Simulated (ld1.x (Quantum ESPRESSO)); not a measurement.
**Pseudopotential generation for erbium: PAW, PBE**

Aim: build the potential from the settings below, then test how well it stands in for the atom: other configurations, scattering, ghost states and the plane-wave cutoff that it needs.

Program: ld1.x (Quantum ESPRESSO) 7.5. Reference atom: PBE, scalar-relativistic, spherical and spin-unpolarised. All values are calculated.

## 1. The atom and the settings

The settings as typed:

```
element                 : erbium (Er, Z = 68)
type                    : PAW
frozen core             : [Kr] 4d10
valence charge          : 22
reference configuration : 4f11 5s2 5p6 5d1 6s2 6p0
partial waves           : 5s (bound): rcut 1.65, rcutus 2.30 bohr; 6s (bound): rcut 1.65, rcutus 2.30 bohr; 5p (bound): rcut 2.00, rcutus 2.35 bohr; 6p (bound, empty): rcut 2.00, rcutus 2.35 bohr; 5d (bound): rcut 2.20, rcutus 2.55 bohr; 5d channel at 4.75 Ry: rcut 2.20, rcutus 2.55 bohr; 4f (bound): rcut 1.20, rcutus 1.50 bohr; 4f channel at 4.1 Ry: rcut 1.20, rcutus 1.50 bohr
local potential         : all-electron potential smoothed inside 1.75 bohr (lloc = -1)
core correction         : a·sin(br)/r model core inside 0.90 bohr
augmentation charge     : BESSEL, radius 1.10 bohr
```

The outer shells as boxes (Hund's rule for the drawing; the calculation is spin-unpolarised):

```
[Kr] core
4d [↑↓][↑↓][↑↓][↑↓][↑↓]
4f [↑↓][↑↓][↑↓][↑↓][↑ ][↑ ][↑ ]
5s [↑↓]
5p [↑↓][↑↓][↑↓]
5d [↑ ][  ][  ][  ][  ]
6s [↑↓]
6p [  ][  ][  ]
```

The nodes and maxima of the atom's own shells, from an earlier all-electron run, set the scale for the radii.

All-electron outer shells of the reference configuration (PBE, scalar-relativistic, ld1.x):

| shell | level (eV) | outermost node (bohr) | outermost maximum (bohr) |
| --- | --- | --- | --- |
| 4p | -322.05 | 0.27 | 0.49 |
| 4d | -172.63 | 0.25 | 0.51 |
| 5s | -56.02 | 0.60 | 1.10 |
| 5p | -29.76 | 0.65 | 1.26 |
| 4f | -9.48 | – | 0.51 |
| 6s | -4.41 | 1.49 | 3.22 |
| 5d | -2.09 | 0.73 | 1.88 |
| 6p | -1.33 | 1.81 | 4.40 |

## 2. Generating the potential

File Er.in:

```
 &input
   title='Er', zed=68., rel=1, dft='PBE', iswitch=3,
   config='[Xe] 4f11 5d1 6s2 6p0',
   nld=4, rlderiv=2.75, eminld=-6.0, emaxld=5.0, deld=0.02
 /
 &inputp
   pseudotype=3, lpaw=.true., tm=.true., lloc=-1, rcloc=1.75,
   nlcc=.true., rcore=0.90,
   which_augfun='BESSEL', rmatch_augfun=1.10,
   file_pseudopw='Er.UPF', file_wfcaegen='ae.wfc', file_wfcncgen='nc.wfc', file_beta='beta', file_chi='chi', file_wfcusgen='us.wfc'
 /
8
5S  1  0   2.00   0.00  1.65  2.30  0.0
6S  2  0   2.00   0.00  1.65  2.30  0.0
5P  2  1   6.00   0.00  2.00  2.35  0.0
6P  3  1   0.00   0.00  2.00  2.35  0.0
5D  3  2   1.00   0.00  2.20  2.55  0.0
5D  3  2   0.00   4.75  2.20  2.55  0.0
4F  4  3  11.00   0.00  1.20  1.50  0.0
4F  4  3   0.00   4.10  1.20  1.50  0.0
 &test
   configts(1)='4f11 5s2 5p6 5d1 6s2 6p0'
 /
```

Started as:

```console
ld1.x < Er.in > Er.out
```

What the program wrote to Er.out (without the banner and most projector matrices):

```text
     Program LD1 v.7.5
     --------------------------- All-electron run ----------------------------

     Er
     scalar relativistic calculation

     atomic number is 68.00
     dft =PBE   lsd =0 sic =0 latt =0  beta=0.20 tr2=1.0E-14
     Exchange-correlation= PBE
                           (   1   4   3   4   0   0   0)
     mesh =1267 r(mesh) = 100.03222 a.u. xmin = -7.00 dx = 0.01250
     1 Ry =  13.60569312 eV, c = 137.03599908

     n l     nl                  e(Ry)          e(Ha)          e(eV)
     1 0     1S 1( 2.00)     -4217.6311     -2108.8155    -57383.7939
     2 0     2S 1( 2.00)      -708.9830      -354.4915     -9646.2045
     2 1     2P 1( 6.00)      -627.0640      -313.5320     -8531.6405
     3 0     3S 1( 2.00)      -159.3190       -79.6595     -2167.6453
     3 1     3P 1( 6.00)      -134.4052       -67.2026     -1828.6764
     4 0     4S 1( 2.00)       -31.8718       -15.9359      -433.6385
     4 1     4P 1( 6.00)       -23.6704       -11.8352      -322.0528
     3 2     3D 1(10.00)      -103.2405       -51.6202     -1404.6580
     5 0     5S 1( 2.00)        -4.1173        -2.0586       -56.0186
     5 1     5P 1( 6.00)        -2.1872        -1.0936       -29.7584
     4 2     4D 1(10.00)       -12.6878        -6.3439      -172.6261
     4 3     4F 1(11.00)        -0.6969        -0.3485        -9.4823
     5 2     5D 1( 1.00)        -0.1533        -0.0766        -2.0856
     6 0     6S 1( 2.00)        -0.3244        -0.1622        -4.4132
     6 1     6P 1( 0.00)        -0.0980        -0.0490        -1.3338

     final scf error:  5.2E-15 reached in  25 iterations

     Etot =  -26172.393787 Ry,  -13086.196893 Ha, -356093.558156 eV

     Ekin =   28379.560305 Ry,   14189.780153 Ha,  386123.588478 eV
     Encl =  -64204.886978 Ry,  -32102.443489 Ha, -873551.989218 eV
     Eh   =   10207.421299 Ry,    5103.710649 Ha,  138879.041770 eV
     Exc  =    -554.488413 Ry,    -277.244206 Ha,   -7544.199187 eV

     normalization and overlap integrals

     s(1S/1S) =  1.000000  <r> =   0.0204  <r2> =    0.0006  r(max) =   0.0128
     s(2S/2S) =  1.000000  <r> =   0.0865  <r2> =    0.0088  r(max) =   0.0728
     s(2P/2P) =  1.000000  <r> =   0.0767  <r2> =    0.0072  r(max) =   0.0596
     s(3S/3S) =  1.000000  <r> =   0.2253  <r2> =    0.0580  r(max) =   0.2081
     s(3P/3P) =  1.000000  <r> =   0.2245  <r2> =    0.0584  r(max) =   0.2030
     s(4S/4S) =  1.000000  <r> =   0.5076  <r2> =    0.2909  r(max) =   0.4750
     s(4P/4P) =  1.000000  <r> =   0.5383  <r2> =    0.3297  r(max) =   0.4931
     s(3D/3D) =  1.000000  <r> =   0.2038  <r2> =    0.0487  r(max) =   0.1662
     s(5S/5S) =  1.000000  <r> =   1.2355  <r2> =    1.7187  r(max) =   1.0975
     s(5P/5P) =  1.000000  <r> =   1.4604  <r2> =    2.4290  r(max) =   1.2592
     s(4D/4D) =  1.000000  <r> =   0.5819  <r2> =    0.3930  r(max) =   0.5120
     s(4F/4F) =  1.000000  <r> =   0.7765  <r2> =    0.8000  r(max) =   0.5056
     s(5D/5D) =  1.000000  <r> =   2.8729  <r2> =   10.4569  r(max) =   1.8785
     s(6S/6S) =  1.000000  <r> =   3.7875  <r2> =   16.3532  r(max) =   3.2155
     s(6P/6P) =  1.000000  <r> =   5.4935  <r2> =   35.0406  r(max) =   4.3951

     ------------------------ End of All-electron run ------------------------

     --------------------- Generating PAW atomic setup --------------------

      Generating local potential from pseudized AE potential:
      Matching radius rcloc =   1.7500

      Local pseudo, rcloc= 1.743 Estimated cut-off energy=     8.25 Ry

      Computing core charge for nlcc:

       r > 0.91 : true rho core
       r < 0.91 : rho core = a sin(br)/r    a=  19.66  b=   3.01

      Integrated core pseudo-charge :   7.39
      Wfc-us  5S rcutus= 2.294  Estimated cut-off energy=    10.86 Ry
      Wfc-us  6S rcutus= 2.294  Estimated cut-off energy=    22.12 Ry
      Wfc-us  5P rcutus= 2.353  Estimated cut-off energy=    15.46 Ry
      Wfc-us  6P rcutus= 2.353  Estimated cut-off energy=    28.64 Ry
      Wfc-us  5D rcutus= 2.536  Estimated cut-off energy=    17.62 Ry
      Wfc-us  5D rcutus= 2.536  Estimated cut-off energy=    18.11 Ry
      Wfc-us  4F rcutus= 1.500  Estimated cut-off energy=    71.43 Ry
      Wfc-us  4F rcutus= 1.500  Estimated cut-off energy=    64.46 Ry

     Required augmentation: BESSEL   radius:    1.100000
     Suggested rho cutoff for augmentation: 125.19 Ry

     Estimated PAW energy = -885.311407 Ryd

     The PAW screened D coefficients
     4.11657     4.47994     0.00000     0.00000     0.00000     0.00000
     0.00000     0.00000
     4.47994     3.11419     0.00000     0.00000     0.00000     0.00000
     0.00000     0.00000
     0.00000     0.00000     0.39464     0.83427     0.00000     0.00000
     0.00000     0.00000
     0.00000     0.00000     0.83427     0.37419     0.00000     0.00000
     0.00000     0.00000
     0.00000     0.00000     0.00000     0.00000     0.07005     0.09249
     0.00000     0.00000
     0.00000     0.00000     0.00000     0.00000     0.09249     0.65340
     0.00000     0.00000
     0.00000     0.00000     0.00000     0.00000     0.00000     0.00000
    -2.28093     0.63374
     0.00000     0.00000     0.00000     0.00000     0.00000     0.00000
     0.63374     0.72455

     The PAW descreened D coefficients (US)
     3.19635    -2.66647     0.00000     0.00000     0.00000     0.00000
     0.00000     0.00000
    -2.66647    -2.66696     0.00000     0.00000     0.00000     0.00000
     0.00000     0.00000
     0.00000     0.00000     4.31159    -2.01581     0.00000     0.00000
     0.00000     0.00000
     0.00000     0.00000    -2.01581    -1.76736     0.00000     0.00000
     0.00000     0.00000
     0.00000     0.00000     0.00000     0.00000     1.36773     3.42666
     0.00000     0.00000
     0.00000     0.00000     0.00000     0.00000     3.42666     3.20981
     0.00000     0.00000
     0.00000     0.00000     0.00000     0.00000     0.00000     0.00000
     9.40856     5.10018
     0.00000     0.00000     0.00000     0.00000     0.00000     0.00000
     5.10018     1.98361

     ------------------- End of pseudopotential generation -------------------

     [... the all-electron block is printed once more ...]


     Computing logarithmic derivative in   2.75044
     Computing logarithmic derivative in   2.75044
     Computing the partial wave expansion
     R is outside the sphere for l=    0 j= 0.00
     R is outside the sphere for l=    0 j= 0.00
     R is outside the sphere for l=    1 j= 0.00
     R is outside the sphere for l=    1 j= 0.00
     R is outside the sphere for l=    2 j= 0.00
     R is outside the sphere for l=    2 j= 0.00
     R is outside the sphere for l=    3 j= 0.00
     R is outside the sphere for l=    3 j= 0.00

     ---------------------- Testing the pseudopotential ----------------------

     Er
     scalar relativistic calculation

     atomic number is 68.00   valence charge is 22.00
     dft = SLA  PW   PBX  PBC   lsd =0 sic =0 latt =0  beta=0.20 tr2=1.0E-14
     mesh =1267 r(mesh) = 100.03222 xmin = -7.00 dx = 0.01250

     n l     nl             e AE (Ry)        e PS (Ry)    De AE-PS (Ry)
     4 3     4F   1(11.00)       -0.69693       -0.69685       -0.00008
     1 0     5S   1( 2.00)       -4.11729       -4.11724       -0.00005
     2 1     5P   1( 6.00)       -2.18720       -2.18716       -0.00004
     3 2     5D   1( 1.00)       -0.15329       -0.15327       -0.00002
     2 0     6S   1( 2.00)       -0.32436       -0.32436        0.00000
     3 1     6P   1( 0.00)       -0.09803       -0.09803       -0.00000

     eps = 7.3E-15  iter =  9

     Etot =  -26172.393787 Ry,  -13086.196893 Ha, -356093.558156 eV
     Etotps =  -885.311297 Ry,    -442.655649 Ha,  -12045.273830 eV

     Ekin =     710.853069 Ry,     355.426534 Ha,    9671.648712 eV
     Encl =   -1406.678515 Ry,    -703.339258 Ha,  -19138.836201 eV
     Ehrt =     365.002692 Ry,     182.501346 Ha,    4966.114620 eV
     Ecxc =    -554.488543 Ry,    -277.244272 Ha,   -7544.200961 eV
     (Ecc =     -15.011961 Ry,      -7.505981 Ha,    -204.248137 eV)

     ---------------------- End of pseudopotential test ----------------------
```

Wall time 1.4 s (1 thread of Neoverse-V2, shared host). (Generation and the later configuration tests together.)

Partial waves on a coarse radial grid (AE all-electron, PS pseudo):

| r (bohr) | 6p AE | 6p PS |
| --- | --- | --- |
| 0.128 | -0.0560 | -0.0171 |
| 0.255 | -0.0010 | -0.0650 |
| 0.382 | 0.1013 | -0.1352 |
| 0.510 | 0.0814 | -0.2164 |
| 0.638 | -0.0029 | -0.2941 |
| 0.765 | -0.0885 | -0.3553 |
| 0.893 | -0.1500 | -0.3912 |
| 1.020 | -0.1813 | -0.3966 |
| 1.148 | -0.1862 | -0.3717 |
| 1.275 | -0.1706 | -0.3219 |
| 1.402 | -0.1407 | -0.2548 |
| 1.530 | -0.1010 | -0.1786 |
| 1.658 | -0.0560 | -0.1022 |
| 1.785 | -0.0089 | -0.0320 |
| 1.912 | 0.0386 | 0.0297 |
| 2.040 | 0.0854 | 0.0832 |
| 2.168 | 0.1302 | 0.1301 |
| 2.295 | 0.1722 | 0.1722 |
| 2.422 | 0.2112 | 0.2112 |
| 2.550 | 0.2474 | 0.2474 |
| 2.678 | 0.2806 | 0.2806 |
| 2.805 | 0.3105 | 0.3105 |
| 2.932 | 0.3374 | 0.3374 |
| 3.060 | 0.3617 | 0.3617 |
| 3.188 | 0.3830 | 0.3830 |
| 3.315 | 0.4014 | 0.4014 |

## 3. Transferability test

File Er.test.in:

```
 &input
   title='Er', zed=68., rel=1, dft='PBE', iswitch=2,
   config='[Xe] 4f11 5d1 6s2 6p0'
 /
 &test
   file_pseudo='Er.UPF', nconf=8,
   configts(1)='4f11 5s2 5p6 5d1 6s2 6p0',
   configts(2)='4f12 5s2 5p6 5d0 6s2 6p0',
   configts(3)='4f12 5s2 5p6 5d0 6s1 6p0',
   configts(4)='4f12 5s2 5p6 5d0 6s0 6p0',
   configts(5)='4f11 5s2 5p6 5d0 6s0 6p0',
   configts(6)='4f11 5s2 5p6 5d1 6s1 6p0',
   configts(7)='4f12 5s2 5p6 5d0 6s0 6p1',
   configts(8)='4f12 5s2 5p6 5d0 6s0 6p2'
 /
```

Started as:

```console
ld1.x < Er.test.in > Er.test.out
```

Er.test.out, the pseudopotential blocks:

```text
     ---------------------- Testing the pseudopotential ----------------------

     Er
     scalar relativistic calculation

     atomic number is 68.00   valence charge is 22.00
     dft =SLA  PW   PBX  PBC   lsd =0 sic =0 latt =0  beta=0.20 tr2=1.0E-14
     mesh =1267 r(mesh) = 100.03222 xmin = -7.00 dx = 0.01250

     n l     nl             e AE (Ry)        e PS (Ry)    De AE-PS (Ry)
     4 3     4F   1(11.00)       -0.69693       -0.69685       -0.00008
     1 0     5S   1( 2.00)       -4.11729       -4.11724       -0.00005
     2 1     5P   1( 6.00)       -2.18720       -2.18716       -0.00004
     3 2     5D   1( 1.00)       -0.15329       -0.15327       -0.00002
     2 0     6S   1( 2.00)       -0.32436       -0.32436        0.00000
     3 1     6P   1( 0.00)       -0.09803       -0.09803       -0.00000

     eps = 7.3E-15  iter =  9

     Etot =  -26172.393787 Ry,  -13086.196893 Ha, -356093.558156 eV
     Etotps =  -885.311297 Ry,    -442.655649 Ha,  -12045.273830 eV

     Ekin =     710.853069 Ry,     355.426534 Ha,    9671.648712 eV
     Encl =   -1406.678515 Ry,    -703.339258 Ha,  -19138.836200 eV
     Ehrt =     365.002692 Ry,     182.501346 Ha,    4966.114620 eV
     Ecxc =    -554.488543 Ry,    -277.244272 Ha,   -7544.200961 eV
     (Ecc =     -15.011961 Ry,      -7.505981 Ha,    -204.248137 eV)

     ---------------------- End of pseudopotential test ----------------------
```

7 tests gave no usable energy difference (4f12 5s2 5p6 5d0 6s2 6p0; 4f12 5s2 5p6 5d0 6s1 6p0; 4f12 5s2 5p6 5d0 6s0 6p0; 4f11 5s2 5p6 5d0 6s0 6p0; others); the test run stopped with "negative rho".

## 4. Scattering by logarithmic derivatives

Taken from the files of the generation run. The phase is arctan(r·u′/u) with u = r·R, unwrapped, with energies in Ry. A pole is an energy at which the radial function vanishes at the test radius. The pseudo phase is shifted by a multiple of π to meet the all-electron one at the reference energy. Levels narrower than the energy grid can be missing from the poles. Left out: p, where the overlap operator is not positive , so their phases aren't trusted. The last column is the largest difference on the grid between −1 and +1 Ry.

| channel | radius (bohr) | reference (Ry) | poles AE | poles PS | window around the reference with phases within 0.05 rad (Ry) | largest difference near zero (rad) |
| --- | --- | --- | --- | --- | --- | --- |
| s | 2.75 | -0.32 | -4.07, 2.76 | -4.07, 2.77 | the whole range | 0.001 |
| d | 2.75 | -0.15 | 0.72 | 0.71 | the whole range | 0.003 |
| f | 2.75 | -0.70 | -0.67, 3.87 | -0.67, 3.87 | the whole range | 0.002 |

Phases (rad) along the scan:

| E (Ry) | d AE | d PS | f AE | f PS |
| --- | --- | --- | --- | --- |
| -6.00 | 1.420 | 1.419 | 1.431 | 1.431 |
| -5.48 | 1.413 | 1.412 | 1.425 | 1.425 |
| -4.96 | 1.404 | 1.403 | 1.419 | 1.419 |
| -4.44 | 1.394 | 1.393 | 1.411 | 1.411 |
| -3.92 | 1.381 | 1.381 | 1.403 | 1.403 |
| -3.40 | 1.366 | 1.365 | 1.393 | 1.393 |
| -2.88 | 1.345 | 1.344 | 1.381 | 1.381 |
| -2.36 | 1.317 | 1.316 | 1.365 | 1.365 |
| -1.84 | 1.274 | 1.273 | 1.345 | 1.345 |
| -1.32 | 1.197 | 1.195 | 1.315 | 1.315 |
| -0.80 | 1.001 | 0.999 | 1.186 | 1.186 |
| -0.28 | -0.056 | -0.057 | -1.860 | -1.859 |
| 0.24 | -1.342 | -1.343 | -1.944 | -1.943 |
| 0.76 | -1.583 | -1.586 | -2.084 | -2.081 |
| 1.28 | -1.696 | -1.701 | -2.431 | -2.424 |
| 1.80 | -1.795 | -1.802 | -3.458 | -3.443 |
| 2.32 | -1.933 | -1.945 | -4.261 | -4.256 |
| 2.84 | -2.236 | -2.262 | -4.520 | -4.519 |
| 3.36 | -3.184 | -3.230 | -4.639 | -4.639 |
| 3.88 | -4.124 | -4.132 | -4.714 | -4.714 |
| 4.40 | -4.417 | -4.417 | -4.774 | -4.774 |
| 4.92 | -4.539 | -4.539 | -4.836 | -4.835 |

## 5. Cutoff and ghost test in a Bessel basis

This step uses the generator's waves and projectors in a separate script. Basis: spherical Bessel functions vanishing at 20 bohr, q² up to the cutoff; potential fixed at the reference.

No cutoffs are read. The overlap operator is not positive in p (lowest eigenvalue -0.159), so the test is not defined there. The ghost test is not conclusive.

## 6. What came out

```
                                                quantity                        value
                                                 cutoffs               not determined
                                            bound ghosts               not determined
                                     configuration tests  no usable energy difference
largest phase difference near zero energy, channels read                    0.003 rad
         lowest eigenvalue of the overlap (Bessel basis)                   -0.159 (p)
```

What this shows: The overlap operator is not positive definite in p, so a plane-wave run would break down once the basis is large enough. The test run broke off, so later configurations gave nothing; no test gave an energy difference. No cutoffs are read. Ghosts could not be judged. Near zero energy the phases of the channels with partial waves that could be evaluated agree within 0.003 rad. These are tests on the free atom; a crystal test is still owed.
